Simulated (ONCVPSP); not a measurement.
# Pseudopotential generation for Ir: ONCV, PBE

Do these settings give a usable potential? It is generated, then checked for transferability, scattering, ghosts and hardness.

Program: ONCVPSP 4.0.1. Reference atom: PBE, scalar-relativistic, spherical and spin-unpolarised. All values are calculated.

**1. The atom and the settings**

Typed settings, in words:

```json
{
 "element": "iridium (Ir, Z = 77)",
 "type": "optimised norm-conserving Vanderbilt (ONCV)",
 "frozen core": "[Kr] 4d10 4f14",
 "valence charge": "17",
 "reference configuration": "5s2 5p6 5d7 6s2",
 "partial waves": "5s+6s: rc 1.65 bohr, ncon 4, nbas 7, qcut 9.4 1/bohr, 2 projectors; 5p: rc 1.45 bohr, ncon 4, nbas 7, qcut 11.7 1/bohr, 3 projectors, debl 1.6 Ha; 5d: rc 2.45 bohr, ncon 4, nbas 8, qcut 7.6 1/bohr, 2 projectors, debl 3 Ha",
 "local potential": "polynomial inside 0.95 bohr (lpopt 5, dvloc0 -1 Ha)",
 "core correction": "Teter function, fcfact 2, rcfact 1.8"
}
```

The nodes and maxima of the atom's own shells, from an earlier all-electron run, set the scale for the radii.

All-electron outer shells of the reference configuration (PBE, scalar-relativistic, ld1.x):

```json
{"shell": "5s", "level (eV)": "-97.99", "outermost node (bohr)": "0.50", "outermost maximum (bohr)": "0.89"}
{"shell": "4f", "level (eV)": "-62.19", "outermost node (bohr)": "–", "outermost maximum (bohr)": "0.39"}
{"shell": "5p", "level (eV)": "-54.70", "outermost node (bohr)": "0.54", "outermost maximum (bohr)": "1.01"}
{"shell": "5d", "level (eV)": "-7.15", "outermost node (bohr)": "0.59", "outermost maximum (bohr)": "1.29"}
{"shell": "6s", "level (eV)": "-6.33", "outermost node (bohr)": "1.17", "outermost maximum (bohr)": "2.38"}
{"shell": "6p", "level (eV)": "-1.22", "outermost node (bohr)": "1.39", "outermost maximum (bohr)": "3.47"}
```

**2. Generating the potential**

Ir.dat

```
# ATOM AND REFERENCE CONFIGURATION
# atsym  z   nc   nv     iexc    psfile
  Ir 77.00   10    4        4      upf
#
#   n    l    f
    1    0    2.00
    2    0    2.00
    2    1    6.00
    3    0    2.00
    3    1    6.00
    3    2   10.00
    4    0    2.00
    4    1    6.00
    4    2   10.00
    4    3   14.00
    5    0    2.00
    5    1    6.00
    5    2    7.00
    6    0    2.00
#
# PSEUDOPOTENTIAL AND OPTIMIZATION
# lmax
    2
#
#   l,   rc,      ep,       ncon, nbas, qcut
    0    1.65    0.00    4    7    9.40
    1    1.45    0.00    4    7   11.70
    2    2.45    0.00    4    8    7.60
#
# LOCAL POTENTIAL
# lloc, lpopt,  rc(5),   dvloc0
    4    5    0.95   -1.00
#
# VANDERBILT-KLEINMAN-BYLANDER PROJECTORs
# l, nproj, debl
    0    2    0.70
    1    3    1.60
    2    2    3.00
#
# MODEL CORE CHARGE
# icmod, fcfact, rcfact
    3    2.00    1.80
#
# LOG DERIVATIVE ANALYSIS
# epsh1, epsh2, depsh
   -5.00    5.00    0.04
#
# OUTPUT GRID
# rlmax, drl
    6.00    0.01
#
# TEST CONFIGURATIONS
# ncnf
    4
# nvcnf
#   n    l    f
    4
    5    0    2.00
    5    1    6.00
    5    2    7.00
    6    0    1.00
#
    4
    5    0    2.00
    5    1    6.00
    5    2    7.00
    6    0    0.00
#
    4
    5    0    2.00
    5    1    6.00
    5    2    6.00
    6    0    0.00
#
    4
    5    0    2.00
    5    1    6.00
    5    2    8.00
    6    0    0.00
#
```

Command:

```console
$ oncvpsp.x < Ir.dat > Ir.out
```

Output in Ir.out (without the consistency checks and plot data):

```text
ONCVPSP  (Optimized Norm-Conservinng Vanderbilt PSeudopotential)
scalar-relativistic version 4.0.1

#   n    l    f        energy (Ha)
    1    0    2.00    -2.7980481E+03
    2    0    2.00    -4.8946590E+02
    2    1    6.00    -4.2516168E+02
    3    0    2.00    -1.1448287E+02
    3    1    6.00    -9.5683617E+01
    3    2   10.00    -7.5010334E+01
    4    0    2.00    -2.4423332E+01
    4    1    6.00    -1.8259112E+01
    4    2   10.00    -1.0693580E+01
    4    3   14.00    -2.2855007E+00
    5    0    2.00    -3.6009185E+00
    5    1    6.00    -2.0101431E+00
    5    2    7.00    -2.6266829E-01
    6    0    2.00    -2.3267220E-01

Reference configufation results
  iterations    27
  all-electron total energy (Ha)   -1.78275495D+04

Begin loop to  construct optimized pseudo wave functions
and semi-local pseudopoentials for all angular momenta

Calculating optimized projector #   1

 for l=   0

    Fraction of norm inside rc  0.967814
    Optimizing pswf for qcut=   9.39 a_B^-1,  ecut=  44.07 Ha
    Residual kinetic energy error=  1.16D-07 Ha

    Energy error per electron        Cutoff
         Ha          eV             Ha
         0.01000     0.27211       21.38
         0.00100     0.02721       27.41
         0.00010     0.00272       32.53
         0.00001     0.00027       36.71

Calculating optimized projector #   2

 for l=   0

    Fraction of norm inside rc  0.079838
    Optimizing pswf for qcut=   9.39 a_B^-1,  ecut=  44.07 Ha
    Residual kinetic energy error=  5.24D-08 Ha

    Energy error per electron        Cutoff
         Ha          eV             Ha
         0.01000     0.27211       17.72
         0.00100     0.02721       25.14
         0.00010     0.00272       31.19
         0.00001     0.00027       36.00

WARNING wellstate: negative energy specified for n= 6 l=  1
WARNING scattering state with energy  0.25000000
WARNING will be used for the first projector

   Wellstate for l =  1  n =  6
     eigenvalue =   0.2500
     asymptotic potential =   0.7500
     half-point radius =  3.4630

   Wellstate for l =  1  n =  7
     eigenvalue =   1.8500
     asymptotic potential =   2.3500
     half-point radius =  3.3705

Calculating optimized projector #   1

 for l=   1

    Fraction of norm inside rc  0.810527
    Optimizing pswf for qcut=  11.69 a_B^-1,  ecut=  68.33 Ha
    Residual kinetic energy error=  1.08D-07 Ha

    Energy error per electron        Cutoff
         Ha          eV             Ha
         0.01000     0.27211       31.26
         0.00100     0.02721       40.92
         0.00010     0.00272       49.01
         0.00001     0.00027       55.71

Calculating optimized projector #   2

 for l=   1

    Fraction of norm inside rc  0.066646
    Optimizing pswf for qcut=  11.69 a_B^-1,  ecut=  68.33 Ha
    Residual kinetic energy error=  1.47D-08 Ha

    Energy error per electron        Cutoff
         Ha          eV             Ha
         0.01000     0.27211       24.32
         0.00100     0.02721       36.33
         0.00010     0.00272       45.15
         0.00001     0.00027       52.66

Calculating optimized projector #   3

 for l=   1

    Fraction of norm inside rc  0.059238
    Optimizing pswf for qcut=  11.69 a_B^-1,  ecut=  68.33 Ha
    Residual kinetic energy error=  2.22D-08 Ha

    Energy error per electron        Cutoff
         Ha          eV             Ha
         0.01000     0.27211       26.57
         0.00100     0.02721       38.03
         0.00010     0.00272       46.60
         0.00001     0.00027       53.74

   Wellstate for l =  2  n =  8
     eigenvalue =   2.7373
     asymptotic potential =   3.2373
     half-point radius =  4.6435

Calculating optimized projector #   1

 for l=   2

    Fraction of norm inside rc  0.851917
    Optimizing pswf for qcut=   7.60 a_B^-1,  ecut=  28.92 Ha
    Residual kinetic energy error=  2.54D-09 Ha

    Energy error per electron        Cutoff
         Ha          eV             Ha
         0.01000     0.27211       12.96
         0.00100     0.02721       16.54
         0.00010     0.00272       19.64
         0.00001     0.00027       22.28

Calculating optimized projector #   2

 for l=   2

    Fraction of norm inside rc  0.178924
    Optimizing pswf for qcut=   7.60 a_B^-1,  ecut=  28.92 Ha
    Residual kinetic energy error=  2.61D-08 Ha

    Energy error per electron        Cutoff
         Ha          eV             Ha
         0.01000     0.27211       13.82
         0.00100     0.02721       17.80
         0.00010     0.00272       21.29
         0.00001     0.00027       23.94

Construct Vanderbilt / Kleinmman-Bylander projectors

B matrix Hermiticity error, ll=   0
   1   2    5.4552E-04

  Orthonormal projector coefficients  2.0214E+01  2.3360E+00

B matrix Hermiticity error, ll=   1
   1   2    3.6763E-04
   1   3   -6.2739E-04
   2   3    1.0634E-04

  Orthonormal projector coefficients  2.0886E+01  2.9450E+00  1.1460E-01

B matrix Hermiticity error, ll=   2
   1   2    2.4345E-04

  Orthonormal projector coefficients -7.1998E+02  3.8224E+00

Model core correction analysis
  based on d2Exc/dn_idn_j

d2excae - all-electron derivatives

   -2.973785D-02   -2.570525D-02   -1.240757D-02   -1.616962D-03
   -2.570529D-02   -2.535817D-02   -1.571794D-02   -2.377589D-03
   -1.240762D-02   -1.571798D-02   -1.770819D-02   -1.046542D-02
   -1.616905D-03   -2.377368D-03   -1.046429D-02   -2.354895D-02

d2excps - pseudofunction derivatives with no core correction

   -4.932854D-02   -3.441442D-02   -1.481180D-02   -3.369159D-03
   -3.441625D-02   -3.181780D-02   -1.764332D-02   -3.054971D-03
   -1.481246D-02   -1.764347D-02   -1.854488D-02   -1.071183D-02
   -3.369498D-03   -3.054779D-03   -1.071069D-02   -2.373322D-02

rms 2nd derivative error    6.144843E-03

rmatch, rhocmatch    0.8420   15.9722

Teter function model core charge with specified parameters

d2excps - pseudofunction derivatives with core correction

   -2.910095D-02   -2.370125D-02   -1.106530D-02   -1.970302D-03
   -2.370132D-02   -2.308867D-02   -1.398859D-02   -2.546256D-03
   -1.106532D-02   -1.398857D-02   -1.634156D-02   -1.045684D-02
   -1.970266D-03   -2.546064D-03   -1.045575D-02   -2.344202D-02

rms 2nd derivative error    1.258944E-03

Pseudoatom total energy -105.855755

Diagnostic tests using Vanderbilt-Kleinman-Bylander pseudopotentials
  1 or more projectors used as specified by nproj input data

   l    rcore       rmatch      e in        delta e   norm test  slope test

   0   1.6553017   1.7055602  -3.6009185  -0.0000032   1.0002250   1.0002050
   0   1.6553017   1.7055602  -0.2326722   0.0000064   1.0000416   1.0000208

   1   1.4511810   1.4952420  -2.0101431  -0.0000072   1.0002019   1.0002221
   1   1.4511810   1.4952420   0.2500000   0.0000211   1.0004688   1.0004688
   1   1.4511810   1.4952420   1.8500000   0.0000745   1.0005299   1.0005299

   2   2.4566534   2.5312427  -0.2626683   0.0000033   1.0000374   1.0000507
   2   2.4566534   2.5312427   2.7373317   0.0000220   1.0002188   1.0002188

 Testing for bound ghosts
   n   l    E NL Schr. Eq   E Basis Diag.   E Cutoff

   1   0       -3.600922       -3.600914     69.72
       0                       -1.277812     69.72  WARNING - GHOST(-)
   2   0       -0.232666       -0.192453     69.72

   2   1       -2.010150       -2.010120    144.06

       2                     -712.004182     57.23  WARNING - GHOST(-)
   3   2       -0.262665       -0.262546     57.23

 Testing for highly-localized positive-energy ghosts
       l    <radius>/rc     E Basis Diag.   E Cutoff

       1        0.611288       15.909701    144.06  WARNING - GHOST(+)

Test configuration 0

   n   l     f        eae           eps        diff
   1   0  2.0000-2798.04809588
   2   0  2.0000 -489.46589911
   2   1  6.0000 -425.16167727
   3   0  2.0000 -114.48286607
   3   1  6.0000  -95.68361679
   3   2 10.0000  -75.01033426
   4   0  2.0000  -24.42333224
   4   1  6.0000  -18.25911217
   4   2 10.0000  -10.69358011
   4   3 14.0000   -2.28550074
   5   0  2.0000   -3.60091853   -3.60092169   -3.16D-06
   5   1  6.0000   -2.01014307   -2.01015023   -7.15D-06
   5   2  7.0000   -0.26266829   -0.26266501    3.29D-06
   6   0  2.0000   -0.23267220   -0.23266575    6.45D-06

    Total energies and differences
      AE_ref= -1.78275495D+04  AE_tst= -1.78275495D+04  dif=  0.00D+00
      PS_ref= -1.05855755D+02  PS_tst= -1.05855755D+02  dif=  6.96D-13
      PSP excitation error= -6.96D-13

Test configuration 1

   n   l     f        eae           eps        diff
   1   0  2.0000-2798.35470907
   2   0  2.0000 -489.77016094
   2   1  6.0000 -425.46599407
   3   0  2.0000 -114.78754322
   3   1  6.0000  -95.98829847
   3   2 10.0000  -75.31483082
   4   0  2.0000  -24.72827796
   4   1  6.0000  -18.56402584
   4   2 10.0000  -10.99838306
   4   3 14.0000   -2.59031417
   5   0  2.0000   -3.90655020   -3.90744916   -8.99D-04
   5   1  6.0000   -2.31690693   -2.31703796   -1.31D-04
   5   2  7.0000   -0.56312981   -0.56312115    8.66D-06
   6   0  1.0000   -0.49856597   -0.49881462   -2.49D-04

    Total energies and differences
      AE_ref= -1.78275495D+04  AE_tst= -1.78271865D+04  dif=  3.63D-01
      PS_ref= -1.05855755D+02  PS_tst= -1.05492448D+02  dif=  3.63D-01
      PSP excitation error= -2.30D-04

Test configuration 2

   n   l     f        eae           eps        diff
   1   0  2.0000-2798.70196854
   2   0  2.0000 -490.11424978
   2   1  6.0000 -425.81016652
   3   0  2.0000 -115.13187023
   3   1  6.0000  -96.33263159
   3   2 10.0000  -75.65896240
   4   0  2.0000  -25.07279106
   4   1  6.0000  -18.90848291
   4   2 10.0000  -11.34267453
   4   3 14.0000   -2.93449682
   5   0  2.0000   -4.25079574   -4.25328702   -2.49D-03
   5   1  6.0000   -2.66153524   -2.66217859   -6.43D-04
   5   2  7.0000   -0.89701874   -0.89730117   -2.82D-04

    Total energies and differences
      AE_ref= -1.78275495D+04  AE_tst= -1.78265445D+04  dif=  1.01D+00
      PS_ref= -1.05855755D+02  PS_tst= -1.04849711D+02  dif=  1.01D+00
      PSP excitation error= -9.97D-04

Test configuration 3

   n   l     f        eae           eps        diff
   1   0  2.0000-2799.22383653
   2   0  2.0000 -490.63795303
   2   1  6.0000 -426.33388224
   3   0  2.0000 -115.65307094
   3   1  6.0000  -96.85382859
   3   2 10.0000  -76.18063118
   4   0  2.0000  -25.59267880
   4   1  6.0000  -19.42831770
   4   2 10.0000  -11.86248919
   4   3 14.0000   -3.45341320
   5   0  2.0000   -4.76140101   -4.76471881   -3.32D-03
   5   1  6.0000   -3.16226565   -3.16396610   -1.70D-03
   5   2  6.0000   -1.35549971   -1.35658233   -1.08D-03

    Total energies and differences
      AE_ref= -1.78275495D+04  AE_tst= -1.78254221D+04  dif=  2.13D+00
      PS_ref= -1.05855755D+02  PS_tst= -1.03726487D+02  dif=  2.13D+00
      PSP excitation error= -1.84D-03

Test configuration 4

   n   l     f        eae           eps        diff
   1   0  2.0000-2798.24580283
   2   0  2.0000 -489.65673738
   2   1  6.0000 -425.35268316
   3   0  2.0000 -114.67537556
   3   1  6.0000  -95.87614098
   3   2 10.0000  -75.20224314
   4   0  2.0000  -24.61672731
   4   1  6.0000  -18.45241419
   4   2 10.0000  -10.88656271
   4   3 14.0000   -2.47875589
   5   0  2.0000   -3.79896523   -3.80137814   -2.41D-03
   5   1  6.0000   -2.21606312   -2.21632830   -2.65D-04
   5   2  8.0000   -0.48793482   -0.48789981    3.50D-05

    Total energies and differences
      AE_ref= -1.78275495D+04  AE_tst= -1.78272323D+04  dif=  3.17D-01
      PS_ref= -1.05855755D+02  PS_tst= -1.05537651D+02  dif=  3.18D-01
      PSP excitation error= -8.36D-04
```

Wall time 8.2 s (1 thread, shared host).

The projector energies used in the p channel were -2.010, 0.250, 1.850 Ha; the program set a typed value aside.

Partial waves on a coarse radial grid (AE all-electron, PS pseudo):

| r (bohr) | 5p AE | 5p PS |
| --- | --- | --- |
| 0.123 | 0.3712 | 0.0107 |
| 0.245 | -0.1958 | 0.0589 |
| 0.368 | -0.5809 | 0.1772 |
| 0.490 | -0.2134 | 0.3748 |
| 0.613 | 0.3459 | 0.6236 |
| 0.735 | 0.7765 | 0.8584 |
| 0.858 | 1.0192 | 1.0244 |
| 0.980 | 1.1003 | 1.0916 |
| 1.103 | 1.0740 | 1.0689 |
| 1.225 | 0.9865 | 0.9851 |
| 1.348 | 0.8698 | 0.8696 |
| 1.470 | 0.7470 | 0.7468 |
| 1.593 | 0.6283 | 0.6282 |
| 1.715 | 0.5217 | 0.5216 |
| 1.838 | 0.4280 | 0.4279 |
| 1.960 | 0.3488 | 0.3488 |
| 2.083 | 0.2821 | 0.2820 |
| 2.205 | 0.2274 | 0.2273 |
| 2.328 | 0.1822 | 0.1822 |
| 2.450 | 0.1458 | 0.1458 |
| 2.573 | 0.1162 | 0.1162 |
| 2.695 | 0.0925 | 0.0925 |
| 2.818 | 0.0734 | 0.0734 |
| 2.940 | 0.0583 | 0.0582 |
| 3.063 | 0.0461 | 0.0461 |
| 3.185 | 0.0365 | 0.0365 |

Densities times 4π (e/bohr³); a dash where the program caps the true core:

| r (bohr) | pseudo valence | true core | model core |
| --- | --- | --- | --- |
| 0.123 | 1.779 | – | 31.29 |
| 0.368 | 5.038 | – | 26.49 |
| 0.613 | 12.6 | – | 18.88 |
| 0.858 | 15.43 | 14.04 | 11.2 |
| 1.103 | 10.83 | 2.179 | 5.413 |
| 1.348 | 5.802 | 0.4107 | 2.051 |
| 1.593 | 2.932 | 0.08768 | 0.5686 |
| 1.838 | 1.547 | 0.02024 | 0.09861 |
| 2.083 | 0.8805 | 0.004945 | 0.006376 |
| 2.328 | 0.5344 | 0.00126 | 0.0001315 |
| 2.573 | 0.3375 | 0.0003328 | 0.0006399 |
| 2.818 | 0.218 | 9.03e-05 | 0.0001408 |
| 3.063 | 0.1427 | 2.511e-05 | 1.538e-06 |

**3. The configuration tests of the same run**

Energies count from the reference configuration 5s2 5p6 5d7 6s2; the error is all-electron less pseudo.

| valence configuration | charge | ΔE all-electron (eV) | error AE − PS (meV) |
| --- | --- | --- | --- |
| 5s2 5p6 5d7 6s1 | +1 | 9.880 | -6.3 |
| 5s2 5p6 5d7 6s0 | +2 | 27.349 | -27 |
| 5s2 5p6 5d6 6s0 | +3 | 57.890 | -50 |
| 5s2 5p6 5d8 6s0 | +1 | 8.633 | -23 |

**4. Scattering by logarithmic derivatives**

Taken from the files of the generation run. The phase is arctan(r·R′/R) of the radial function R, unwrapped, with energies in Ha. A pole is an energy at which the radial function vanishes at the test radius. The pseudo phase is shifted by a multiple of π to meet the all-electron one at the reference energy. Levels narrower than the energy grid can be missing from the poles. Where the grid stepped over a known ghost or core level, its pole and its step of π were put in at the level's energy. The last column is the largest difference on the grid between −0.5 and +0.5 Ha.

```tsv
channel	radius (bohr)	reference (Ha)	poles AE	poles PS	window around the reference with phases within 0.05 rad (Ha)	largest difference near zero (rad)
s	1.68	-0.23	-3.27	-3.27, -1.28	above -1.3	0.000
p	1.47	-2.01	-0.55	-0.55	the whole range	0.000
d	2.49	-0.26	-0.01, 3.58	-0.01, 3.58	the whole range	0.000
```

Phases (rad) along the scan:

| E (Ha) | s AE | s PS | d AE | d PS |
| --- | --- | --- | --- | --- |
| -4.96 | 1.159 | 4.300 | 1.423 | 1.423 |
| -4.48 | 0.960 | 4.101 | 1.414 | 1.414 |
| -4.00 | -0.224 | 2.918 | 1.403 | 1.403 |
| -3.52 | -1.434 | 1.708 | 1.390 | 1.390 |
| -3.04 | -1.645 | 1.497 | 1.373 | 1.373 |
| -2.56 | -1.739 | 1.402 | 1.350 | 1.350 |
| -2.08 | -1.809 | 1.332 | 1.317 | 1.317 |
| -1.60 | -1.879 | 1.262 | 1.263 | 1.263 |
| -1.12 | -1.964 | -1.964 | 1.149 | 1.149 |
| -0.64 | -2.085 | -2.085 | 0.633 | 0.634 |
| -0.16 | -2.284 | -2.284 | -1.410 | -1.410 |
| 0.32 | -2.650 | -2.650 | -1.765 | -1.765 |
| 0.80 | -3.260 | -3.259 | -2.082 | -2.081 |
| 1.28 | -3.836 | -3.835 | -3.173 | -3.169 |
| 1.76 | -4.163 | -4.162 | -4.239 | -4.239 |
| 2.24 | -4.340 | -4.340 | -4.499 | -4.499 |
| 2.72 | -4.446 | -4.446 | -4.607 | -4.607 |
| 3.20 | -4.517 | -4.516 | -4.673 | -4.673 |
| 3.68 | -4.567 | -4.567 | -4.723 | -4.722 |
| 4.16 | -4.606 | -4.606 | -4.771 | -4.770 |
| 4.64 | -4.637 | -4.638 | -4.830 | -4.827 |

**5. Convergence and ghost test**

From the same output: the cutoffs (Ha) at which the residual kinetic energy of the hardest occupied pseudo-wave falls to 1 and 0.1 mHa per electron are 41 Ha and 49 Ha.

The program's own ghost test: GHOST(-) flagged for s at -34.8 eV, d at -19374.6 eV; GHOST(+) flagged for p at 432.9 eV.

Cutoff (Ha) at which the first wave of each channel reaches a given error (Ha per electron):

| error | s | p | d |
| --- | --- | --- | --- |
| 1.0e-02 | 21.4 | 31.3 | 13.0 |
| 3.2e-03 | 24.4 | 36.6 | 14.8 |
| 1.0e-03 | 27.4 | 40.9 | 16.5 |
| 3.2e-04 | 30.0 | 45.1 | 18.2 |
| 1.0e-04 | 32.5 | 49.0 | 19.6 |
| 3.2e-05 | 34.6 | 52.6 | 21.2 |
| 1.0e-05 | 36.7 | 55.7 | 22.3 |

**6. What came out**

```
                                                quantity                              value
  cutoffs for 1 and 0.1 mHa per electron, occupied waves                    41 Ha and 49 Ha
                                            bound ghosts  s at -34.77 eV, d at -19374.62 eV
                                          GHOST(+) flags                        p at 433 eV
                            largest test error (AE − PS)       -50 meV, for 5s2 5p6 5d6 6s0
largest phase difference near zero energy, channels read                          0.000 rad
 rms error of d²Exc/dn², without and with the model core                  6.14 and 1.26 mHa
                 projector energies reset by the program         p: -2.010, 0.250, 1.850 Ha
```

It has a bound ghost (s, d), a state that the atom doesn't have, and that rules the file out. The worst unpolarised test, 5s2 5p6 5d6 6s0, is off by 50 meV on 57.9 eV; by total energies transferability rates as fair. That test lies far up in energy; among those under 40 eV, nearer to bonding, the largest error is 27 meV. By its cutoff, 41 Ha for the looser tolerance, it is hard. At the looser tolerance the 5p wave is the slowest; 5s needs 27 Ha. Near zero energy the phases of the channels with partial waves agree within 0.001 rad. The pseudo curves have a pole with no partner nearby in the atom's: s at -1.28 Ha. The program also flags highly localised states, GHOST(+) (p). All of this concerns the isolated atom, not yet a solid.
